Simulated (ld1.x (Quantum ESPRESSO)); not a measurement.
# A PAW potential for cobalt, from input to tests

Task: generate the file, and judge it by its errors in other configurations, its logarithmic derivatives, its ghosts and its cutoff.

Method: ld1.x (Quantum ESPRESSO) 7.5, PBEsol, scalar-relativistic.

### 1 The design

The settings as typed:

| Quantity | Value |
| --- | --- |
| element | cobalt (Co, Z = 27) |
| type | PAW |
| frozen core | [Ne] |
| valence charge | 17 |
| reference configuration | 3s2 3p6 3d7 4s2 4p0 |
| partial waves | 3s (bound): rcut 1.25, rcutus 1.45 bohr; 4s (bound): rcut 1.25, rcutus 1.45 bohr; 3p (bound): rcut 1.15, rcutus 1.40 bohr; 4p (bound, empty): rcut 1.15, rcutus 1.40 bohr; 3d (bound): rcut 1.20, rcutus 1.65 bohr; 3d channel at 1.45 Ry: rcut 1.20, rcutus 1.65 bohr |
| local potential | all-electron potential smoothed inside 1.65 bohr (lloc = -1) |
| core correction | a·sin(br)/r model core inside 1.66 bohr |
| augmentation charge | BG, radius 1.25 bohr |

The nodes and maxima of the atom's own shells, from an earlier all-electron run, set the scale for the radii.

All-electron outer shells of the reference configuration (PBEsol, scalar-relativistic, ld1.x):

| shell | level (eV) | outermost node (bohr) | outermost maximum (bohr) |
| --- | --- | --- | --- |
| 2s | -898.08 | 0.08 | 0.21 |
| 2p | -769.45 | – | 0.17 |
| 3s | -102.14 | 0.31 | 0.66 |
| 3p | -65.51 | 0.28 | 0.68 |
| 3d | -8.23 | – | 0.66 |
| 4s | -5.49 | 0.96 | 2.32 |
| 4p | -1.25 | 1.05 | 3.21 |

### 2 The generation run

File Co.in:

```
 &input
   title='Co', zed=27., rel=1, dft='PBESOL', iswitch=3,
   config='[Ar] 3d7 4s2 4p0',
   nld=3, rlderiv=1.80, eminld=-10.0, emaxld=5.0, deld=0.04
 /
 &inputp
   pseudotype=3, lpaw=.true., tm=.true., lloc=-1, rcloc=1.65,
   nlcc=.true., rcore=1.66,
   which_augfun='BG', rmatch_augfun=1.25,
   file_pseudopw='Co.UPF', file_wfcaegen='ae.wfc', file_wfcncgen='nc.wfc', file_beta='beta', file_chi='chi', file_wfcusgen='us.wfc'
 /
6
3S  1  0   2.00   0.00  1.25  1.45  0.0
4S  2  0   2.00   0.00  1.25  1.45  0.0
3P  2  1   6.00   0.00  1.15  1.40  0.0
4P  3  1   0.00   0.00  1.15  1.40  0.0
3D  3  2   7.00   0.00  1.20  1.65  0.0
3D  3  2   0.00   1.45  1.20  1.65  0.0
 &test
   configts(1)='3s2 3p6 3d7 4s2 4p0'
 /
```

The run is started by

```console
ld1.x < Co.in > Co.out
```

The output, Co.out (without the banner and most projector matrices):

```text
     Program LD1 v.7.5
     --------------------------- All-electron run ----------------------------

     Co
     scalar relativistic calculation

     atomic number is 27.00
     dft =PBESOL   lsd =0 sic =0 latt =0  beta=0.20 tr2=1.0E-14
     Exchange-correlation= PBESOL
                           (   1   4  10   8   0   0   0)
     mesh =1193 r(mesh) =  99.89935 a.u. xmin = -7.00 dx = 0.01250
     1 Ry =  13.60569312 eV, c = 137.03599908

     n l     nl                  e(Ry)          e(Ha)          e(eV)
     1 0     1S 1( 2.00)      -557.5279      -278.7639     -7585.5535
     2 0     2S 1( 2.00)       -66.0073       -33.0036      -898.0745
     2 1     2P 1( 6.00)       -56.5538       -28.2769      -769.4538
     3 0     3S 1( 2.00)        -7.5070        -3.7535      -102.1374
     3 1     3P 1( 6.00)        -4.8149        -2.4075       -65.5103
     3 2     3D 1( 7.00)        -0.6049        -0.3024        -8.2295
     4 0     4S 1( 2.00)        -0.4034        -0.2017        -5.4889
     4 1     4P 1( 0.00)        -0.0917        -0.0458        -1.2473

     final scf error:  1.3E-15 reached in  29 iterations

     Etot =   -2783.805460 Ry,   -1391.902730 Ha,  -37875.602796 eV

     Ekin =    2819.428734 Ry,    1409.714367 Ha,   38360.282133 eV
     Encl =   -6671.587230 Ry,   -3335.793615 Ha,  -90771.568499 eV
     Eh   =    1184.439232 Ry,     592.219616 Ha,   16115.116720 eV
     Exc  =    -116.086195 Ry,     -58.043098 Ha,   -1579.433151 eV

     normalization and overlap integrals

     s(1S/1S) =  1.000000  <r> =   0.0562  <r2> =    0.0043  r(max) =   0.0366
     s(2S/2S) =  1.000000  <r> =   0.2557  <r2> =    0.0772  r(max) =   0.2131
     s(2P/2P) =  1.000000  <r> =   0.2251  <r2> =    0.0622  r(max) =   0.1723
     s(3S/3S) =  1.000000  <r> =   0.7743  <r2> =    0.6927  r(max) =   0.6648
     s(3P/3P) =  1.000000  <r> =   0.8165  <r2> =    0.7877  r(max) =   0.6816
     s(3D/3D) =  1.000000  <r> =   1.0715  <r2> =    1.5579  r(max) =   0.6648
     s(4S/4S) =  1.000000  <r> =   2.8807  <r2> =    9.6862  r(max) =   2.3202
     s(4P/4P) =  1.000000  <r> =   4.3669  <r2> =   23.2167  r(max) =   3.2113

     ------------------------ End of All-electron run ------------------------

     --------------------- Generating PAW atomic setup --------------------

      Generating local potential from pseudized AE potential:
      Matching radius rcloc =   1.6500

      Local pseudo, rcloc= 1.656 Estimated cut-off energy=     9.04 Ry

      Computing core charge for nlcc:

       r > 1.68 : true rho core
       r < 1.68 : rho core = a sin(br)/r    a=   0.00  b=   1.79

      Integrated core pseudo-charge :   0.00
      Wfc-us  3S rcutus= 1.461  Estimated cut-off energy=    26.13 Ry
      Wfc-us  4S rcutus= 1.461  Estimated cut-off energy=    53.95 Ry
      Wfc-us  3P rcutus= 1.390  Estimated cut-off energy=    43.82 Ry
      Wfc-us  4P rcutus= 1.390  Estimated cut-off energy=    82.30 Ry
      Wfc-us  3D rcutus= 1.656  Estimated cut-off energy=    42.64 Ry
      Wfc-us  3D rcutus= 1.656  Estimated cut-off energy=    77.42 Ry

     Required augmentation: BG   radius:    1.250000
     Message from routine us2paw:
     WARNING: using Bloechl style augmentation functions is not a good idea, as analytical overlap are not implemented in pwscf: use BESSEL or GAUSS instead.
     Message from routine us2paw:
     WARNING: using Bloechl style augmentation functions is not a good idea, as analytical overlap are not implemented in pwscf: use BESSEL or GAUSS instead.
     Message from routine us2paw:
     WARNING: using Bloechl style augmentation functions is not a good idea, as analytical overlap are not implemented in pwscf: use BESSEL or GAUSS instead.
     Message from routine us2paw:
     WARNING: using Bloechl style augmentation functions is not a good idea, as analytical overlap are not implemented in pwscf: use BESSEL or GAUSS instead.
     [... 1 repeated line left out ...]
     WARNING: using Bloechl style augmentation functions is not a good idea, as analytical overlap are not implemented in pwscf: use BESSEL or GAUSS instead.
     [... 1 repeated line left out ...]
     WARNING: using Bloechl style augmentation functions is not a good idea, as analytical overlap are not implemented in pwscf: use BESSEL or GAUSS instead.
     [... 1 repeated line left out ...]
     WARNING: using Bloechl style augmentation functions is not a good idea, as analytical overlap are not implemented in pwscf: use BESSEL or GAUSS instead.
     [... 1 repeated line left out ...]
     WARNING: using Bloechl style augmentation functions is not a good idea, as analytical overlap are not implemented in pwscf: use BESSEL or GAUSS instead.
     [... 1 repeated line left out ...]
     WARNING: using Bloechl style augmentation functions is not a good idea, as analytical overlap are not implemented in pwscf: use BESSEL or GAUSS instead.
     [... 1 repeated line left out ...]
     WARNING: using Bloechl style augmentation functions is not a good idea, as analytical overlap are not implemented in pwscf: use BESSEL or GAUSS instead.
     [... 1 repeated line left out ...]
     WARNING: using Bloechl style augmentation functions is not a good idea, as analytical overlap are not implemented in pwscf: use BESSEL or GAUSS instead.
     [... 1 repeated line left out ...]
     WARNING: using Bloechl style augmentation functions is not a good idea, as analytical overlap are not implemented in pwscf: use BESSEL or GAUSS instead.
     [... 1 repeated line left out ...]
     WARNING: using Bloechl style augmentation functions is not a good idea, as analytical overlap are not implemented in pwscf: use BESSEL or GAUSS instead.
     [... 1 repeated line left out ...]
     WARNING: using Bloechl style augmentation functions is not a good idea, as analytical overlap are not implemented in pwscf: use BESSEL or GAUSS instead.
     [... 1 repeated line left out ...]
     WARNING: using Bloechl style augmentation functions is not a good idea, as analytical overlap are not implemented in pwscf: use BESSEL or GAUSS instead.
     [... 1 repeated line left out ...]
     WARNING: using Bloechl style augmentation functions is not a good idea, as analytical overlap are not implemented in pwscf: use BESSEL or GAUSS instead.
     [... 1 repeated line left out ...]
     WARNING: using Bloechl style augmentation functions is not a good idea, as analytical overlap are not implemented in pwscf: use BESSEL or GAUSS instead.
     [... 1 repeated line left out ...]
     WARNING: using Bloechl style augmentation functions is not a good idea, as analytical overlap are not implemented in pwscf: use BESSEL or GAUSS instead.
     [... 1 repeated line left out ...]
     WARNING: using Bloechl style augmentation functions is not a good idea, as analytical overlap are not implemented in pwscf: use BESSEL or GAUSS instead.
     [... 1 repeated line left out ...]
     WARNING: using Bloechl style augmentation functions is not a good idea, as analytical overlap are not implemented in pwscf: use BESSEL or GAUSS instead.
     [... 1 repeated line left out ...]
     WARNING: using Bloechl style augmentation functions is not a good idea, as analytical overlap are not implemented in pwscf: use BESSEL or GAUSS instead.
     [... 1 repeated line left out ...]
     WARNING: using Bloechl style augmentation functions is not a good idea, as analytical overlap are not implemented in pwscf: use BESSEL or GAUSS instead.
     [... 1 repeated line left out ...]
     WARNING: using Bloechl style augmentation functions is not a good idea, as analytical overlap are not implemented in pwscf: use BESSEL or GAUSS instead.
     [... 1 repeated line left out ...]
     WARNING: using Bloechl style augmentation functions is not a good idea, as analytical overlap are not implemented in pwscf: use BESSEL or GAUSS instead.
     [... 1 repeated line left out ...]
     WARNING: using Bloechl style augmentation functions is not a good idea, as analytical overlap are not implemented in pwscf: use BESSEL or GAUSS instead.
     Gaussians generated with zeta:    19.360000

     Estimated PAW energy = -373.599375 Ryd

     The PAW screened D coefficients
    -2.95603     0.77538     0.00000     0.00000     0.00000     0.00000
     0.77538    -0.06332     0.00000     0.00000     0.00000     0.00000
     0.00000     0.00000    -4.81674    -0.73292     0.00000     0.00000
     0.00000     0.00000    -0.73292    -0.52148     0.00000     0.00000
     0.00000     0.00000     0.00000     0.00000    -1.62353    -1.55221
     0.00000     0.00000     0.00000     0.00000    -1.55221    -5.50222

     The PAW descreened D coefficients (US)
     1.73131    -4.64573     0.00000     0.00000     0.00000     0.00000
    -4.64573    -4.37266     0.00000     0.00000     0.00000     0.00000
     0.00000     0.00000     6.09769    -1.95777     0.00000     0.00000
     0.00000     0.00000    -1.95777    -1.60905     0.00000     0.00000
     0.00000     0.00000     0.00000     0.00000    14.66718     1.05602
     0.00000     0.00000     0.00000     0.00000     1.05602   -13.58575

     ------------------- End of pseudopotential generation -------------------

     [... the all-electron block is printed once more ...]


     Computing logarithmic derivative in   1.79577
     Computing logarithmic derivative in   1.79577
     Computing the partial wave expansion
     R is outside the sphere for l=    0 j= 0.00
     R is outside the sphere for l=    0 j= 0.00
     R is outside the sphere for l=    1 j= 0.00
     R is outside the sphere for l=    1 j= 0.00
     R is outside the sphere for l=    2 j= 0.00
     R is outside the sphere for l=    2 j= 0.00

     ---------------------- Testing the pseudopotential ----------------------

     Co
     scalar relativistic calculation

     atomic number is 27.00   valence charge is 17.00
     dft = SLA  PW   PSX  PSC   lsd =0 sic =0 latt =0  beta=0.20 tr2=1.0E-14
     mesh =1193 r(mesh) =  99.89935 xmin = -7.00 dx = 0.01250

     n l     nl             e AE (Ry)        e PS (Ry)    De AE-PS (Ry)
     1 0     3S   1( 2.00)       -7.50696       -7.50688       -0.00008
     2 1     3P   1( 6.00)       -4.81492       -4.81482       -0.00009
     3 2     3D   1( 7.00)       -0.60486       -0.60476       -0.00010
     2 0     4S   1( 2.00)       -0.40343       -0.40343        0.00001
     3 1     4P   1( 0.00)       -0.09167       -0.09167       -0.00000

     eps = 2.9E-15  iter = 10

     Etot =   -2783.805460 Ry,   -1391.902730 Ha,  -37875.602796 eV
     Etotps =  -373.599369 Ry,    -186.799685 Ha,   -5083.078371 eV

     Ekin =     327.819497 Ry,     163.909748 Ha,    4460.211475 eV
     Encl =    -836.467745 Ry,    -418.233872 Ha,  -11380.723441 eV
     Ehrt =     251.135351 Ry,     125.567676 Ha,    3416.870524 eV
     Ecxc =    -116.086473 Ry,     -58.043237 Ha,   -1579.436930 eV
     (Ecc =      -0.000000 Ry,      -0.000000 Ha,      -0.000000 eV)

     ---------------------- End of pseudopotential test ----------------------
```

Run time: 5.2 s. Hardware: 1 thread of Intel Xeon Platinum 8488C, shared host. (Generation and the later configuration tests together.)

Partial waves on a coarse radial grid (AE all-electron, PS pseudo):

| r (bohr) | 3d AE | 3d PS | 4s AE | 4s PS |
| --- | --- | --- | --- | --- |
| 0.082 | 0.0516 | 0.0011 | -0.0270 | 0.2077 |
| 0.165 | 0.2281 | 0.0087 | -0.1657 | 0.3984 |
| 0.248 | 0.4475 | 0.0285 | -0.0984 | 0.5523 |
| 0.330 | 0.6416 | 0.0638 | 0.0448 | 0.6558 |
| 0.413 | 0.7894 | 0.1166 | 0.1740 | 0.7049 |
| 0.495 | 0.8846 | 0.1846 | 0.2513 | 0.6982 |
| 0.578 | 0.9359 | 0.2657 | 0.2751 | 0.6413 |
| 0.660 | 0.9518 | 0.3524 | 0.2548 | 0.5459 |
| 0.742 | 0.9431 | 0.4391 | 0.2039 | 0.4244 |
| 0.825 | 0.9174 | 0.5199 | 0.1330 | 0.2885 |
| 0.908 | 0.8810 | 0.5875 | 0.0522 | 0.1521 |
| 0.990 | 0.8390 | 0.6366 | -0.0309 | 0.0263 |
| 1.072 | 0.7941 | 0.6660 | -0.1127 | -0.0850 |
| 1.155 | 0.7476 | 0.6753 | -0.1912 | -0.1811 |
| 1.238 | 0.7016 | 0.6664 | -0.2638 | -0.2615 |
| 1.320 | 0.6574 | 0.6435 | -0.3287 | -0.3286 |
| 1.402 | 0.6151 | 0.6112 | -0.3864 | -0.3865 |
| 1.485 | 0.5743 | 0.5739 | -0.4377 | -0.4377 |
| 1.568 | 0.5359 | 0.5360 | -0.4819 | -0.4819 |
| 1.650 | 0.5003 | 0.5003 | -0.5191 | -0.5191 |
| 1.733 | 0.4665 | 0.4665 | -0.5505 | -0.5505 |
| 1.815 | 0.4354 | 0.4354 | -0.5761 | -0.5761 |
| 1.898 | 0.4060 | 0.4060 | -0.5968 | -0.5968 |
| 1.980 | 0.3790 | 0.3790 | -0.6126 | -0.6126 |
| 2.062 | 0.3539 | 0.3539 | -0.6243 | -0.6243 |
| 2.145 | 0.3302 | 0.3302 | -0.6324 | -0.6324 |

[end of part 1 of 2]
